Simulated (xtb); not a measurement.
# doublet C4H8BO at 3 levels

Wanted: a comparison of 3 runs (GFN2-xTB, GFN0-xTB, GFN1-xTB) of doublet C4H8BO. 

The results are computed with xtb 6.7.1.

## (1) Starting point

The species is C4H8BO (14 atoms), meant as a doublet with charge 0. SMILES of the parent species: `C=CC1C[BH2-]O1`. The coordinates come from a GFN2-xTB relaxation. This is one conformer, not always the lowest. That shape belongs to the parent species and isn't relaxed for this state.

Bond lengths: C1–C2 1.324 Å, C2–C3 1.493 Å, C3–C4 1.539 Å, C4–B5 1.650 Å, C3–O6 1.397 Å, B5–O6 1.558 Å, C1–H7 1.080 Å, C1–H8 1.081 Å, C2–H9 1.084 Å, C3–H10 1.112 Å, C4–H11 1.095 Å, C4–H12 1.094 Å, B5–H13 1.216 Å, B5–H14 1.215 Å. Some angles: C1–C2–C3 125.7°, C2–C3–C4 111.9°, C2–C3–O6 114.2°, C4–C3–O6 97.9°, C3–C4–B5 83.1°, C4–B5–O6 87.4°, C3–O6–B5 91.3°, C1–C2–H9 120.3°, C3–C2–H9 113.9°, C2–C1–H7 121.5°.

## (2) Energy and gradient at GFN2-xTB (run 1)

.CHRG

```
0
```

.UHF

```
1
```

struc.xyz

```xyz
14

C     -0.50330000    -1.06135000     2.12783000
C     -0.56492000    -0.10969000     1.20885000
C      0.48288000     0.18302000     0.18655000
C      0.10050000    -0.36241000    -1.20124000
B      0.32702000     1.20658000    -1.65954000
O      0.58557000     1.53299000    -0.15820000
H      0.37134000    -1.68535000     2.23725000
H     -1.31840000    -1.27396000     2.80581000
H     -1.45204000     0.50624000     1.11801000
H      1.45775000    -0.21788000     0.54171000
H     -0.92031000    -0.75739000    -1.22026000
H      0.77212000    -1.15355000    -1.54813000
H      1.31224000     1.41123000    -2.34292000
H     -0.65045000     1.78153000    -2.09571000
```

On the command line:

```bash
$ xtb struc.xyz --grad --gfn2 -P 1 > struc.out
```

What it wrote:

```text
* xtb version 6.7.1
[...]
          :  # basis functions                  32          :
[...]
          :  # electrons                        33          :
[...]
          :  Hamiltonian                  GFN2-xTB          :
[...]
          :  net charge                          0          :
          :  unpaired electrons                  1          :
[...]
   *** convergence criteria satisfied after 14 iterations ***
[...]
         ::                     SUMMARY                     ::
         :::::::::::::::::::::::::::::::::::::::::::::::::::::
         :: total energy             -17.843392237737 Eh    ::
         :: gradient norm              0.039674959042 Eh/a0 ::
         :: HOMO-LUMO gap              4.374901454553 eV    ::
         ::.................................................::
         :: SCC energy               -18.058320461173 Eh    ::
         :: -> isotropic ES            0.042263719171 Eh    ::
         :: -> anisotropic ES          0.004725606171 Eh    ::
         :: -> anisotropic XC          0.008830837807 Eh    ::
         :: -> dispersion             -0.007722355643 Eh    ::
         :: repulsion energy           0.214928223436 Eh    ::
         :: add. restraining           0.000000000000 Eh    ::
         :: total charge               0.000000000003 e     ::
         :::::::::::::::::::::::::::::::::::::::::::::::::::::
[...]
        17        1.0512           -0.3814621             -10.3801 (HOMO)
        18                         -0.2206874              -6.0052 (LUMO)
[...]
     #   Z          covCN         q      C6AA      α(0)
     1   6 C        2.835    -0.092    30.304     9.021
     2   6 C        2.887    -0.030    28.743     8.790
     3   6 C        4.016     0.125    18.474     6.106
     4   6 C        3.723    -0.155    23.611     6.939
     5   5 B        3.768     0.233    18.841     7.003
     6   8 O        1.622    -0.330    19.563     5.970
     7   1 H        0.926     0.041     2.430     2.438
     8   1 H        0.925     0.050     2.321     2.382
     9   1 H        0.925     0.055     2.260     2.351
    10   1 H        0.921     0.053     2.280     2.362
    11   1 H        0.924     0.036     2.501     2.473
    12   1 H        0.924     0.024     2.667     2.554
    13   1 H        0.917    -0.001     3.070     2.740
    14   1 H        0.918    -0.011     3.255     2.822
[...]
          | TOTAL ENERGY              -17.843392237737 Eh   |
          | GRADIENT NORM               0.039674959042 Eh/α |
          | HOMO-LUMO GAP               4.374901454553 eV   |
           -------------------------------------------------
[...]
```

Standard error:

```text
normal termination of xtb
```

Wall time 0.03 s (1 thread of Intel Xeon 6975P-C (Granite Rapids), shared host).

## (3) Energy and forces at GFN0-xTB (run 2)

.CHRG is that of step 2.

.UHF is that of step 2.

mol.xyz

```xyz
14

C     -0.50330000    -1.06135000     2.12783000
C     -0.56492000    -0.10969000     1.20885000
C      0.48288000     0.18302000     0.18655000
C      0.10050000    -0.36241000    -1.20124000
B      0.32702000     1.20658000    -1.65954000
O      0.58557000     1.53299000    -0.15820000
H      0.37134000    -1.68535000     2.23725000
H     -1.31840000    -1.27396000     2.80581000
H     -1.45204000     0.50624000     1.11801000
H      1.45775000    -0.21788000     0.54171000
H     -0.92031000    -0.75739000    -1.22026000
H      0.77212000    -1.15355000    -1.54813000
H      1.31224000     1.41123000    -2.34292000
H     -0.65045000     1.78153000    -2.09571000
```

On the command line:

```bash
$ xtb mol.xyz --gfn 0 --grad --json | tee out.txt
```

What it wrote:

```text
* xtb version 6.7.1
[...]
          :  # basis functions                  40          :
[...]
          :  # electrons                        33          :
[...]
 Zeroth order Hamiltonian       ...        0 min,  0.000 sec ( 11.077%)
[...]
         ::                     SUMMARY                     ::
         :::::::::::::::::::::::::::::::::::::::::::::::::::::
         :: total energy             -17.392875916758 Eh    ::
         :: gradient norm              0.053433904099 Eh/a0 ::
         :: HOMO-LUMO gap              4.104351221181 eV    ::
         ::.................................................::
         :: H0 energy                -17.544962140612 Eh    ::
         :: repulsion energy           0.230397342750 Eh    ::
         :: electrostat energy        -0.036822014434 Eh    ::
         :: -> Gsolv                   0.000000000000 Eh    ::
         ::    -> Gsasa                0.000000000000 Eh    ::
         ::    -> Gshift               0.000000000000 Eh    ::
         :: dispersion energy         -0.003772595825 Eh    ::
         :: short-range corr.         -0.037716508636 Eh    ::
         :: add. restraining           0.000000000000 Eh    ::
         :: total charge               0.000000000000 e     ::
         :::::::::::::::::::::::::::::::::::::::::::::::::::::
[...]
        17        1.0002           -0.4090082             -11.1297 (HOMO)
        18                         -0.2581761              -7.0253 (LUMO)
[...]
     #   Z          covCN         q      C6AA      α(0)
     1   6 C        2.835    -0.333    39.463    10.262
     2   6 C        2.887    -0.165    34.016     9.532
     3   6 C        4.016     0.303    17.954     6.095
     4   6 C        3.723    -0.191    27.227     7.539
     5   5 B        3.768    -0.155    38.142     9.858
     6   8 O        1.622    -0.327    19.357     5.950
     7   1 H        0.926     0.149     1.395     1.847
     8   1 H        0.925     0.153     1.373     1.832
     9   1 H        0.925     0.135     1.499     1.915
    10   1 H        0.921     0.019     2.748     2.593
    11   1 H        0.924     0.093     1.847     2.125
    12   1 H        0.924     0.082     1.964     2.191
    13   1 H        0.917     0.118     1.632     1.998
    14   1 H        0.918     0.118     1.630     1.997
[...]
          | TOTAL ENERGY              -17.392875916758 Eh   |
          | GRADIENT NORM               0.053433904099 Eh/α |
          | HOMO-LUMO GAP               4.104351221181 eV   |
           -------------------------------------------------
[...]
```

Standard error:

```text
normal termination of xtb
```

It took 0.025 s on 1 thread of Intel Xeon 6975P-C (Granite Rapids), shared host.

## (4) Energy and gradient at GFN1-xTB (run 3)

xtb.inp

```
$chrg 0
$spin 1
$end
```

start.xyz

```xyz
14
start
C     -0.503300    -1.061350     2.127830
C     -0.564920    -0.109690     1.208850
C      0.482880     0.183020     0.186550
C      0.100500    -0.362410    -1.201240
B      0.327020     1.206580    -1.659540
O      0.585570     1.532990    -0.158200
H      0.371340    -1.685350     2.237250
H     -1.318400    -1.273960     2.805810
H     -1.452040     0.506240     1.118010
H      1.457750    -0.217880     0.541710
H     -0.920310    -0.757390    -1.220260
H      0.772120    -1.153550    -1.548130
H      1.312240     1.411230    -2.342920
H     -0.650450     1.781530    -2.095710
```

On the command line:

```bash
$ xtb start.xyz --gfn 1 --input xtb.inp --grad -P 1 > xtb.out
```

What it wrote:

```text
* xtb version 6.7.1
[...]
          :  # basis functions                  40          :
[...]
          :  # electrons                        33          :
[...]
          :  Hamiltonian                  GFN1-xTB          :
[...]
          :  net charge                          0          :
          :  unpaired electrons                  1          :
[...]
   *** convergence criteria satisfied after 14 iterations ***
[...]
         ::                     SUMMARY                     ::
         :::::::::::::::::::::::::::::::::::::::::::::::::::::
         :: total energy             -18.752585314986 Eh    ::
         :: gradient norm              0.047647140034 Eh/a0 ::
         :: HOMO-LUMO gap              4.576601168104 eV    ::
         ::.................................................::
         :: SCC energy               -18.965892293342 Eh    ::
         :: -> electrostatic           0.039884311040 Eh    ::
         :: repulsion energy           0.218022405979 Eh    ::
         :: dispersion energy         -0.004715427623 Eh    ::
         :: halogen bond corr.         0.000000000000 Eh    ::
         :: add. restraining           0.000000000000 Eh    ::
         :: total charge               0.000000000015 e     ::
         :::::::::::::::::::::::::::::::::::::::::::::::::::::
[...]
        17        1.0814           -0.4235854             -11.5263 (HOMO)
        18                         -0.2553984              -6.9497 (LUMO)
[...]
     #   Z sym  total        # sym  WBO       # sym  WBO       # sym  WBO
 ---------------------------------------------------------------------------
     1   6 C    3.975 --     2 C    1.953     7 H    0.978     8 H    0.974
     2   6 C    3.974 --     1 C    1.953     3 C    0.972     9 H    0.966
     3   6 C    3.905 --     6 O    0.998     2 C    0.972     4 C    0.953
                            10 H    0.908
     4   6 C    3.882 --    12 H    0.965    11 H    0.954     3 C    0.953
                             5 B    0.915
     5   5 B    3.417 --     4 C    0.915     6 O    0.873    13 H    0.776
                            14 H    0.774
     6   8 O    2.107 --     3 C    0.998     5 B    0.873
     7   1 H    1.002 --     1 C    0.978
     8   1 H    1.001 --     1 C    0.974
     9   1 H    1.003 --     2 C    0.966
    10   1 H    0.999 --     3 C    0.908
[...]
          | TOTAL ENERGY              -18.752585314986 Eh   |
          | GRADIENT NORM               0.047647140034 Eh/α |
          | HOMO-LUMO GAP               4.576601168104 eV   |
           -------------------------------------------------
[...]
```

Standard error:

```text
normal termination of xtb
```

Wall time 0.029 s (1 thread of Intel Xeon 6975P-C (Granite Rapids), shared host).

## (5) The series

```tsv
run	level	energy (Eh)	dipole moment (D)	HOMO energy (eV)	LUMO energy (eV)	wall time
1	GFN2-xTB	-17.843392	1.75	-10.38	-6.01	0.03 s
2	GFN0-xTB	-17.392876	4.25	-11.13	-7.03	0.025 s
3	GFN1-xTB	-18.752585	2.44	-11.53	-6.95	0.029 s
```

## (6) What came out

| quantity | value |
| --- | --- |
| run 3: total energy | -18.75259 Eh |
| run 3: dipole moment | 2.44 D |
| run 3: HOMO energy (partly filled) | -11.53 eV |
| run 3: LUMO energy | -6.95 eV |
| run 3: dispersion energy | -12.38 kJ/mol |
| run 3: largest force on an atom | 1.672 eV/Å |

**Reading.** The dipole moment (its size) runs from 1.75 D (GFN2-xTB) to 4.25 D (GFN0-xTB). Force-field and semi-empirical energies have zeros of their own, so their totals don't compare. All runs together took 0.084 s, the longest 0.03 s.
